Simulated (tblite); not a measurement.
# C12H24CaS6 (+2): electronic excitations, NMR shifts

Programs: tblite 0.8.0 and PySCF 2.14.0, with routines of our own; each step states its level. All values are computed. Atoms count from 0.

### 1 The starting structure

43 atoms, charge 2, multiplicity 1; geometry from: force field, distance geometry or constructed start.

### 2 Relaxing the molecule with GFN2-xTB

The job: settings as JSON, then the geometry in Å.

```
{"job": {"kind": "relax", "xc": "GFN2-xTB", "basis": "xTB"}, "charge": 2, "multiplicity": 1}
C     -0.632100     4.789900    -2.436900
C     -1.552200     4.459000    -3.625400
S     -2.234200     2.759800    -3.615200
C     -0.758800     1.775200    -4.018700
C     -0.422600     0.736100    -2.931900
S      0.002500     1.399400    -1.287200
C      1.648600     2.116800    -1.628300
C      1.714300     3.630700    -1.407200
S      1.138100     4.597100    -2.843600
C     -4.103600    -1.574300     3.164700
C     -3.853100    -0.799100     4.457200
S     -2.531100     0.461300     4.371700
C     -1.040300    -0.585800     4.293500
C     -0.199200    -0.344200     3.027000
S     -1.015200    -0.719300     1.435100
C     -1.047100    -2.545900     1.507700
C     -2.458100    -3.129700     1.491900
S     -3.243000    -3.191400     3.137700
Ca    -0.000600     0.001800     0.002500
H     -0.915500     4.248900    -1.526900
H     -0.759600     5.860100    -2.202700
H     -1.086700     4.667800    -4.589000
H     -2.424000     5.113700    -3.547000
H     -0.999300     1.224700    -4.937000
H      0.101700     2.400400    -4.252100
H     -1.280800     0.061700    -2.794900
H      0.410400     0.112000    -3.275900
H      2.324600     1.644100    -0.902100
H      2.011800     1.830900    -2.620400
H      2.766300     3.901100    -1.280700
H      1.206500     3.945900    -0.492700
H     -3.888700    -0.972200     2.274900
H     -5.168100    -1.822400     3.114100
H     -3.681800    -1.451900     5.326700
H     -4.758200    -0.224100     4.678600
H     -0.424800    -0.309600     5.152800
H     -1.273500    -1.643100     4.414900
H      0.102700     0.711700     2.987500
H      0.726800    -0.928500     3.086200
H     -0.541300    -2.875600     0.590600
H     -0.453200    -2.929700     2.344100
H     -2.374400    -4.184300     1.180100
H     -3.108600    -2.640900     0.758800
```

The run is started by

```sh
OMP_NUM_THREADS=2 python large_run.py task.json out
```

One launch serves the whole session: the jobs run in the order shown.

Q: Estimate the wall time and peak memory of this first job on 2 threads of Arm Neoverse N1, shared host.

About 15 s, with a peak of 0.19 GiB.
